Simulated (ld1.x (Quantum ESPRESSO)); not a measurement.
**A TM potential for Cr, from input to tests**

Aim: build the potential from the settings below, then test how well it stands in for the atom: other configurations, scattering, ghost states and the plane-wave cutoff that it needs.

The numbers are computed with ld1.x (Quantum ESPRESSO) 7.5 (PBEsol, scalar-relativistic, spin-unpolarised reference atom).

## (1) The atom and the settings

The settings as typed:

```json
{
 "element": "chromium (Cr, Z = 24)",
 "type": "norm-conserving Troullier–Martins (Kleinman–Bylander form)",
 "frozen core": "[Ar]",
 "valence charge": "6",
 "reference configuration": "3d5 4s1 4p0",
 "partial waves": "4p (bound, empty): rc 2.60 bohr; 3d (bound): rc 1.00 bohr; 4s (bound): rc 2.55 bohr",
 "local potential": "the s channel",
 "core correction": "Bessel-smoothed model core inside 0.60 bohr"
}
```

An earlier all-electron run gives the scale for the radii.

All-electron outer shells of the reference configuration (PBEsol, scalar-relativistic, ld1.x):

```
shell  level (eV)  outermost node (bohr)  outermost maximum (bohr)
   3s      -73.77                   0.36                      0.78
   3p      -45.34                   0.33                      0.80
   4s       -4.02                   1.12                      2.74
   3d       -2.93                      –                      0.84
   4p       -0.95                   1.25                      3.89
```

## (2) Generating the potential

Cr.in

```
 &input
   title='Cr', zed=24., rel=1, dft='PBESOL', iswitch=3,
   config='[Ar] 3d5 4s1 4p0',
   nld=3, rlderiv=2.85, eminld=-2.0, emaxld=5.0, deld=0.02
 /
 &inputp
   pseudotype=2, tm=.true., lloc=0,
   nlcc=.true., new_core_ps=.true., rcore=0.60,
   file_pseudopw='Cr.UPF', file_wfcaegen='ae.wfc', file_wfcncgen='nc.wfc', file_beta='beta', file_chi='chi'
 /
3
4P  2  1   0.00   0.00  2.60  2.60  0.0
3D  3  2   5.00   0.00  1.00  1.00  0.0
4S  1  0   1.00   0.00  2.55  2.55  0.0
 &test
   configts(1)='3d5 4s1 4p0'
 /
```

On the command line:

```
$ ld1.x < Cr.in > Cr.out
```

The output, Cr.out (without the banner and most projector matrices):

```text
     Program LD1 v.7.5
     --------------------------- All-electron run ----------------------------

     Cr
     scalar relativistic calculation

     atomic number is 24.00
     dft =PBESOL   lsd =0 sic =0 latt =0  beta=0.20 tr2=1.0E-14
     Exchange-correlation= PBESOL
                           (   1   4  10   8   0   0   0)
     mesh =1183 r(mesh) =  99.18097 a.u. xmin = -7.00 dx = 0.01250
     1 Ry =  13.60569312 eV, c = 137.03599908

     n l     nl                  e(Ry)          e(Ha)          e(eV)
     1 0     1S 1( 2.00)      -431.7567      -215.8784     -5874.3496
     2 0     2S 1( 2.00)       -48.9749       -24.4874      -666.3373
     2 1     2P 1( 6.00)       -41.1803       -20.5902      -560.2872
     3 0     3S 1( 2.00)        -5.4221        -2.7110       -73.7710
     3 1     3P 1( 6.00)        -3.3322        -1.6661       -45.3368
     3 2     3D 1( 5.00)        -0.2152        -0.1076        -2.9284
     4 0     4S 1( 1.00)        -0.2951        -0.1476        -4.0155
     4 1     4P 1( 0.00)        -0.0701        -0.0351        -0.9541

     final scf error:  1.2E-15 reached in  32 iterations

     Etot =   -2098.907094 Ry,   -1049.453547 Ha,  -28557.085811 eV

     Ekin =    2119.885858 Ry,    1059.942929 Ha,   28842.516434 eV
     Encl =   -5011.254271 Ry,   -2505.627136 Ha,  -68181.587773 eV
     Eh   =     887.483924 Ry,     443.741962 Ha,   12074.833926 eV
     Exc  =     -95.022605 Ry,     -47.511302 Ha,   -1292.848398 eV

     normalization and overlap integrals

     s(1S/1S) =  1.000000  <r> =   0.0636  <r2> =    0.0054  r(max) =   0.0417
     s(2S/2S) =  1.000000  <r> =   0.2934  <r2> =    0.1017  r(max) =   0.2428
     s(2P/2P) =  1.000000  <r> =   0.2600  <r2> =    0.0832  r(max) =   0.1988
     s(3S/3S) =  1.000000  <r> =   0.9027  <r2> =    0.9420  r(max) =   0.7764
     s(3P/3P) =  1.000000  <r> =   0.9667  <r2> =    1.1055  r(max) =   0.7961
     s(3D/3D) =  1.000000  <r> =   1.5149  <r2> =    3.3146  r(max) =   0.8369
     s(4S/4S) =  1.000000  <r> =   3.4161  <r2> =   13.6160  r(max) =   2.7441
     s(4P/4P) =  1.000000  <r> =   5.1972  <r2> =   32.6634  r(max) =   3.8940

     ------------------------ End of All-electron run ------------------------

     --------------------- Generating NC pseudopotential ---------------------

      Generating local pot.: lloc=0, matching radius rcloc =   2.5500

      Computing core charge for nlcc:

       r > 0.60 : true rho core
      Core charge pseudized with two Bessel functions
      Integrated core pseudo-charge :   9.56

      Wfc   4P  rcut= 2.578  Using Troullier-Martins method

      Wfc   3D  rcut= 0.997  Using Troullier-Martins method

     ------------------- End of pseudopotential generation -------------------

     [... the all-electron block is printed once more ...]


     Computing logarithmic derivative in   2.86686
     Computing logarithmic derivative in   2.86686
     Computing the partial wave expansion
       no projector for channel:   0
     R is outside the sphere for l=    1 j= 0.00
     R is outside the sphere for l=    2 j= 0.00

     ---------------------- Testing the pseudopotential ----------------------

     Cr
     scalar relativistic calculation

     atomic number is 24.00   valence charge is  6.00
     dft =PBESOL   lsd =0 sic =0 latt =0  beta=0.20 tr2=1.0E-14
     mesh =1183 r(mesh) =  99.18097 xmin = -7.00 dx = 0.01250

     n l     nl             e AE (Ry)        e PS (Ry)    De AE-PS (Ry)
     3 2     3D   1( 5.00)       -0.21523       -0.21520       -0.00003
     1 0     4S   1( 1.00)       -0.29513       -0.29513        0.00000
     2 1     4P   1( 0.00)       -0.07013       -0.07013       -0.00000

     eps = 1.1E-15  iter = 10

     Etot =   -2098.907094 Ry,   -1049.453547 Ha,  -28557.085811 eV
     Etotps =   -36.142773 Ry,     -18.071386 Ha,    -491.747473 eV

     Ekin =      44.427155 Ry,      22.213577 Ha,     604.462232 eV
     Encl =     -26.913600 Ry,     -13.456800 Ha,    -366.178179 eV
     Ehrt =      19.488642 Ry,       9.744321 Ha,     265.156488 eV
     Ecxc =     -23.940418 Ry,     -11.970209 Ha,    -325.725977 eV
     (Ecc =     -15.887656 Ry,      -7.943828 Ha,    -216.162576 eV)
     Epseu=     -49.204552 Ry,     -24.602276 Ha,    -669.462037 eV

     ---------------------- End of pseudopotential test ----------------------
```

Wall time 2.1 s (1 thread of Neoverse-V1, shared host). (Generation and the later configuration tests together.)

Partial waves on a coarse radial grid (AE all-electron, PS pseudo):

```
r (bohr)   3d AE   3d PS
   0.130  0.0813  0.0334
   0.260  0.3006  0.2120
   0.390  0.5177  0.4874
   0.520  0.6730  0.6984
   0.650  0.7620  0.7859
   0.780  0.7974  0.8032
   0.910  0.7967  0.7968
   1.040  0.7740  0.7740
   1.170  0.7392  0.7392
   1.300  0.6986  0.6986
   1.430  0.6560  0.6560
   1.560  0.6135  0.6135
   1.690  0.5726  0.5726
   1.820  0.5339  0.5339
   1.950  0.4977  0.4977
   2.080  0.4640  0.4640
   2.210  0.4329  0.4329
   2.340  0.4040  0.4040
   2.470  0.3774  0.3774
   2.600  0.3527  0.3527
   2.730  0.3299  0.3299
   2.860  0.3087  0.3087
   2.990  0.2889  0.2889
   3.120  0.2706  0.2706
   3.250  0.2534  0.2534
   3.380  0.2375  0.2375
```

## (3) Testing the new file in other configurations

Cr.test.in

```
 &input
   title='Cr', zed=24., rel=1, dft='PBESOL', iswitch=2,
   config='[Ar] 3d5 4s1 4p0'
 /
 &test
   file_pseudo='Cr.UPF', nconf=8,
   configts(1)='3d5 4s1 4p0',
   configts(2)='3d5 4s0 4p0',
   configts(3)='3d4 4s0 4p0',
   configts(4)='3d3 4s0 4p0',
   configts(5)='3d4 4s1 4p0',
   configts(6)='3d5 4s0.5 4p0',
   configts(7)='3d5 4s0 4p1',
   configts(8)='3d4 4s2 4p0'
 /
```

On the command line:

```
$ ld1.x < Cr.test.in > Cr.test.out
```

Cr.test.out, the pseudopotential blocks, each with the warnings that came before it:

```text
     ---------------------- Testing the pseudopotential ----------------------

     Cr
     scalar relativistic calculation

     atomic number is 24.00   valence charge is  6.00
     dft =PBESOL   lsd =0 sic =0 latt =0  beta=0.20 tr2=1.0E-14
     mesh =1183 r(mesh) =  99.18097 xmin = -7.00 dx = 0.01250

     n l     nl             e AE (Ry)        e PS (Ry)    De AE-PS (Ry)
     3 2     3D   1( 5.00)       -0.21523       -0.21520       -0.00003
     1 0     4S   1( 1.00)       -0.29513       -0.29513        0.00000
     2 1     4P   1( 0.00)       -0.07013       -0.07013       -0.00000

     eps = 3.3E-15  iter = 10

     Etot =   -2098.907094 Ry,   -1049.453547 Ha,  -28557.085811 eV
     Etotps =   -36.142773 Ry,     -18.071387 Ha,    -491.747481 eV

     Ekin =      44.427154 Ry,      22.213577 Ha,     604.462223 eV
     Encl =     -26.913600 Ry,     -13.456800 Ha,    -366.178182 eV
     Ehrt =      19.488643 Ry,       9.744321 Ha,     265.156490 eV
     Ecxc =     -23.940418 Ry,     -11.970209 Ha,    -325.725978 eV
     (Ecc =     -15.887656 Ry,      -7.943828 Ha,    -216.162576 eV)
     Epseu=     -49.204552 Ry,     -24.602276 Ha,    -669.462036 eV

     ---------------------- End of pseudopotential test ----------------------

     ---------------------- Testing the pseudopotential ----------------------

     Cr
     [...]
     n l     nl             e AE (Ry)        e PS (Ry)    De AE-PS (Ry)
     3 2     3D   1( 5.00)       -0.72348       -0.71799       -0.00549  !
     1 0     4S   1( 0.00)       -0.72336       -0.72782        0.00446
     2 1     4P   1( 0.00)       -0.43085       -0.43438        0.00353

     eps = 2.1E-16  iter = 11

     Etot =   -2098.401970 Ry,   -1049.200985 Ha,  -28550.213258 eV
     Etotps =   -35.635641 Ry,     -17.817821 Ha,    -484.847599 eV
     dEtot_ae =       0.505123 Ry
     dEtot_ps =       0.507132 Ry,   Delta E=      -0.002009 Ry

     [...]
     ---------------------- End of pseudopotential test ----------------------

     ---------------------- Testing the pseudopotential ----------------------

     Cr
     [...]
     n l     nl             e AE (Ry)        e PS (Ry)    De AE-PS (Ry)
     3 2     3D   1( 4.00)       -1.67673       -1.72339        0.04666  !
     1 0     4S   1( 0.00)       -1.35405       -1.36088        0.00683  !
     2 1     4P   1( 0.00)       -0.97237       -0.97448        0.00212

     eps = 4.6E-15  iter =  7

     Etot =   -2097.224933 Ry,   -1048.612467 Ha,  -28534.198853 eV
     Etotps =   -34.443925 Ry,     -17.221963 Ha,    -468.633476 eV
     dEtot_ae =       1.682160 Ry
     dEtot_ps =       1.698848 Ry,   Delta E=      -0.016688 Ry

     [...]
     ---------------------- End of pseudopotential test ----------------------

     Warning: n=3, l=2 expected 0 nodes, found 1
     ---------------------- Testing the pseudopotential ----------------------

     Cr
     [...]
     n l     nl             e AE (Ry)        e PS (Ry)    De AE-PS (Ry)
     3 2     3D   1( 3.00)       -2.87214       -3.02709        0.15494  !
     1 0     4S   1( 0.00)       -2.10962       -2.14077        0.03115  !
     2 1     4P   1( 0.00)       -1.64511       -1.65549        0.01037  !

     eps = 4.5E-15  iter =  7

     Etot =   -2094.968151 Ry,   -1047.484076 Ha,  -28503.493771 eV
     Etotps =   -32.089403 Ry,     -16.044701 Ha,    -436.598564 eV
     dEtot_ae =       3.938942 Ry
     dEtot_ps =       4.053371 Ry,   Delta E=      -0.114428 Ry

     [...]
     ---------------------- End of pseudopotential test ----------------------

     ---------------------- Testing the pseudopotential ----------------------

     Cr
     [...]
     n l     nl             e AE (Ry)        e PS (Ry)    De AE-PS (Ry)
     3 2     3D   1( 4.00)       -1.01642       -1.05681        0.04039  !
     1 0     4S   1( 1.00)       -0.83831       -0.83610       -0.00221
     2 1     4P   1( 0.00)       -0.51406       -0.51020       -0.00387

     eps = 4.5E-15  iter = 14

     Etot =   -2098.318407 Ry,   -1049.159204 Ha,  -28549.076322 eV
     Etotps =   -35.538902 Ry,     -17.769451 Ha,    -483.531392 eV
     dEtot_ae =       0.588687 Ry
     dEtot_ps =       0.603871 Ry,   Delta E=      -0.015185 Ry

     [...]
     ---------------------- End of pseudopotential test ----------------------

     ---------------------- Testing the pseudopotential ----------------------

     Cr
     [...]
     n l     nl             e AE (Ry)        e PS (Ry)    De AE-PS (Ry)
     3 2     3D   1( 5.00)       -0.45675       -0.45410       -0.00265
     1 0     4S   1( 0.50)       -0.50322       -0.50502        0.00180
     2 1     4P   1( 0.00)       -0.24266       -0.24388        0.00122

     eps = 7.2E-16  iter = 10

     Etot =   -2098.708153 Ry,   -1049.354077 Ha,  -28554.379090 eV
     Etotps =   -35.943388 Ry,     -17.971694 Ha,    -489.034702 eV
     dEtot_ae =       0.198940 Ry
     dEtot_ps =       0.199386 Ry,   Delta E=      -0.000445 Ry

     [...]
     ---------------------- End of pseudopotential test ----------------------

     ---------------------- Testing the pseudopotential ----------------------

     Cr
     [...]
     n l     nl             e AE (Ry)        e PS (Ry)    De AE-PS (Ry)
     3 2     3D   1( 5.00)       -0.31487       -0.31293       -0.00194
     1 0     4S   1( 0.00)       -0.36355       -0.36470        0.00114
     2 1     4P   1( 1.00)       -0.12683       -0.12720        0.00037

     eps = 5.7E-15  iter = 10

     Etot =   -2098.676089 Ry,   -1049.338045 Ha,  -28553.942833 eV
     Etotps =   -35.911348 Ry,     -17.955674 Ha,    -488.598777 eV
     dEtot_ae =       0.231005 Ry
     dEtot_ps =       0.231425 Ry,   Delta E=      -0.000421 Ry

     [...]
     ---------------------- End of pseudopotential test ----------------------

     ---------------------- Testing the pseudopotential ----------------------

     Cr
     [...]
     n l     nl             e AE (Ry)        e PS (Ry)    De AE-PS (Ry)
     3 2     3D   1( 4.00)       -0.44218       -0.48258        0.04039  !
     1 0     4S   1( 2.00)       -0.36221       -0.35829       -0.00392
     2 1     4P   1( 0.00)       -0.10217       -0.09902       -0.00314

     eps = 4.4E-15  iter = 17

     Etot =   -2098.913967 Ry,   -1049.456984 Ha,  -28557.179328 eV
     Etotps =   -36.131106 Ry,     -18.065553 Ha,    -491.588741 eV
     dEtot_ae =      -0.006873 Ry
     dEtot_ps =       0.011667 Ry,   Delta E=      -0.018541 Ry

     [...]
     ---------------------- End of pseudopotential test ----------------------
```

Energies count from the reference configuration 3d5 4s1 4p0; the error is all-electron less pseudo. A star marks tests that logged a warning. The frozen-core shift comes from a second all-electron run, not shown, with the core orbitals held at their reference shape; it is that run's ΔE less the relaxed one.

```tsv
valence configuration	charge	ΔE all-electron (eV)	error AE − PS (meV)	frozen-core shift (meV)
3d5 4s0 4p0	+1	6.873	-27	+8.1
3d4 4s0 4p0	+2	22.887	-227	+98
3d3 4s0 4p0 *	+3	53.592	-1557	+906
3d4 4s1 4p0	+1	8.009	-207	+76
3d5 4s0.5 4p0	+0.5	2.707	-6.1	+2.2
3d5 4s0 4p1	0	3.143	-5.7	+1.9
3d4 4s2 4p0	0	-0.094	-252	+82
```

## (4) Logarithmic derivatives

Taken from the files of the generation run. The phase is arctan(r·u′/u) with u = r·R, unwrapped, with energies in Ry. A pole is an energy at which the radial function vanishes at the test radius. The pseudo phase is shifted by a multiple of π to meet the all-electron one at the reference energy. Levels narrower than the energy grid can be missing from the poles. The last column is the largest difference on the grid between −1 and +1 Ry.

| channel | radius (bohr) | reference (Ry) | poles AE | poles PS | window around the reference with phases within 0.05 rad (Ry) | largest difference near zero (rad) |
| --- | --- | --- | --- | --- | --- | --- |
| s | 2.87 | -0.30 | 1.34 | 1.25 | below 2.2 | 0.010 |
| p | 2.87 | -0.07 | 2.19 | 2.11 | below 4.9 | 0.012 |
| d | 2.87 | -0.22 | -0.06, 3.67 | -0.05 | below 0.6 | 0.107 |

Phases (rad) along the scan:

```
E (Ry)    d AE    d PS    s AE    s PS
 -2.00   1.332   1.334   1.265   1.263
 -1.52   1.298   1.301   1.192   1.189
 -1.04   1.237   1.242   1.040   1.037
 -0.56   1.048   1.060   0.577   0.575
 -0.08  -1.532  -1.524  -0.722  -0.724
  0.40  -1.879  -1.845  -1.299  -1.306
  0.88  -2.128  -2.020  -1.481  -1.491
  1.36  -2.808  -2.346  -1.573  -1.589
  1.84  -4.001  -3.207  -1.639  -1.667
  2.32  -4.423  -4.072  -1.698  -1.755
  2.80  -4.579  -4.389  -1.769  -1.909
  3.28  -4.663  -4.527  -1.875  -2.446
  3.76  -4.723  -4.604  -2.099  -4.046
  4.24  -4.774  -4.655  -2.820  -4.469
  4.72  -4.828  -4.692  -3.979  -4.599
```

## (5) Cutoff and ghost test in a Bessel basis

This step uses the generator's waves and projectors in a separate script. Basis: spherical Bessel functions vanishing at 20 bohr, q² up to the cutoff; potential fixed at the reference.

All-electron valence levels (Ry): 4p -0.0701, 3d -0.2152, 4s -0.2951. The lowest levels of each channel (Ry) by cutoff; the last column sums, over occupied levels, occupation times the distance from the level at 400 Ry. A positive value at high cutoff is not a bound level.

```
cutoff (Ry)     p #1     d #1     s #1    f #1  Σ f·Δε (mRy)
          8  -0.0698   0.0531  -0.2934  0.1065        1343.4
         18  -0.0701   0.0531  -0.2950  0.1065        1341.5
         30  -0.0701   0.0528  -0.2951  0.1065        1340.3
         50  -0.0701   0.0518  -0.2951  0.1065        1334.9
         70  -0.0701   0.0454  -0.2951  0.1065        1303.3
        110  -0.0701  -0.1435  -0.2951  0.1065         358.6
        160  -0.0701  -0.2123  -0.2951  0.1065          14.7
        180  -0.0701  -0.2147  -0.2951  0.1065           2.7
        200  -0.0701  -0.2151  -0.2951  0.1065           0.7
        260  -0.0701  -0.2151  -0.2951  0.1065           0.4
        400  -0.0701  -0.2152  -0.2951  0.1065           0.0
```

The sum stays within 10 mRy from 180 Ry and within 1 mRy from 200 Ry. The sum leaves out empty levels, which can need more. Ghost test: no level below the all-electron spectrum of its channel (p, d, s, f tested).

## (6) What came out

| quantity | value |
| --- | --- |
| cutoffs for 10 and 1 mRy, occupied levels | 180 Ry and 200 Ry |
| bound ghosts | none found |
| largest test error (AE − PS) | -1557 meV, for 3d3 4s0 4p0 (this test logged a warning) |
| largest phase difference near zero energy, channels read | 0.107 rad |

**Reading.** The worst unpolarised test, 3d3 4s0 4p0, is off by 1557 meV on 53.6 eV; by total energies transferability rates as poor. That test lies far up in energy; among those under 40 eV, nearer to bonding, the largest error is 252 meV. By its cutoff, 180 Ry for the looser tolerance, it is very hard. The slowest occupied level is 3d: taken alone it needs 180 Ry to come within 1 mRy, against 15 Ry for 4s. It is free of bound ghosts as far as tested. Near zero energy the largest phase difference among the channels read is 0.11 rad, in the d channel. All of this concerns the isolated atom, not yet a solid.
